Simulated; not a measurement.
What does this script print? It uses an electronic-structure code through its Python package.

`run_field.py`
```python
"""Dipole of C2H6BP in the field of point charges."""

import dft as az
import numpy as np

GEOMETRY = """
C     2.38420   -0.41400    0.24710
C     1.31180    0.13430    0.20030
B    -0.06170    0.83680    0.14040
P    -1.40550   -0.43380   -0.26610
H     3.32570   -0.89550    0.28820
H    -0.29700    1.33900    1.19440
H    -0.04170    1.67640   -0.70410
H    -2.65590    0.21020   -0.31990
H    -1.12900   -1.02720   -1.51240
H    -1.43090   -1.42610    0.73210
"""


def main() -> None:
    mol = az.Crystal.molecule()
    for line in GEOMETRY.strip().splitlines():
        symbol, *xyz = line.split()
        mol = mol.atom(symbol, [float(v) for v in xyz])

    base = (
        mol.calculation()
        .basis(gaussian="def2-SVP")
        .functional("pbe0")
        .accuracy("high")
        .forces()
    )
    # charges +q and -q at -R and +R make a nearly even field 2 k q / R^2 at the centre
    centre = np.mean([site.position_ang for site in mol.cartesian_sites], axis=0)
    field = 2 * 14.399645 * 2.0 / 25.0 ** 2


    def dipole(axis, sign):
        arm = 25.0 * np.eye(3)[axis]
        pair = [{"charge": sign * 2.0, "position_ang": (centre - arm).tolist()}, {"charge": -sign * 2.0, "position_ang": (centre + arm).tolist()}]
        deck = base.input().set(az.key.basis.gaussian.point_charges, pair)
        return np.array(az.Session.from_dict(deck).plan().execute().report["charge_distribution"]["dipole_moment_e_ang"])


    print(f"field {field:.4f} V/A")
    alpha = np.array([(dipole(axis, 1) - dipole(axis, -1)) / (2 * field) * 14.399645 for axis in range(3)])
    print("polarisability tensor (A^3)")
    print(np.array2string(alpha, precision=3, suppress_small=True))
    print(f"mean {np.trace(alpha) / 3:.3f} A^3 = {np.trace(alpha) / 3 / 0.14818471:.2f} bohr^3")


if __name__ == "__main__":
    main()
```

```console
$ python run_field.py
field 0.0922 V/A
polarisability tensor (A^3)
[[11.228 -1.017  0.481]
 [-0.956  7.399  0.07 ]
 [ 0.46   0.087  6.29 ]]
mean 8.306 A^3 = 56.05 bohr^3
```

What to keep in mind:
- These settings explore the input space; basis and method may be short of convergence.
- The geometry is a force-field or estimated start, not a minimum of this method, and the basis set is short of its limit. The field of two point charges is only nearly even.
- Without diffuse functions polarisabilities are unreliable, as a rule too low, and they change with the bond lengths of this unrelaxed start.
- Run time: 32 s on 1 thread of Intel(R) Xeon(R) 6975P-C (Granite Rapids) (shared host), peak memory 0.38 GiB.

(Lines on the test bed's own set-up are left out of the output.)
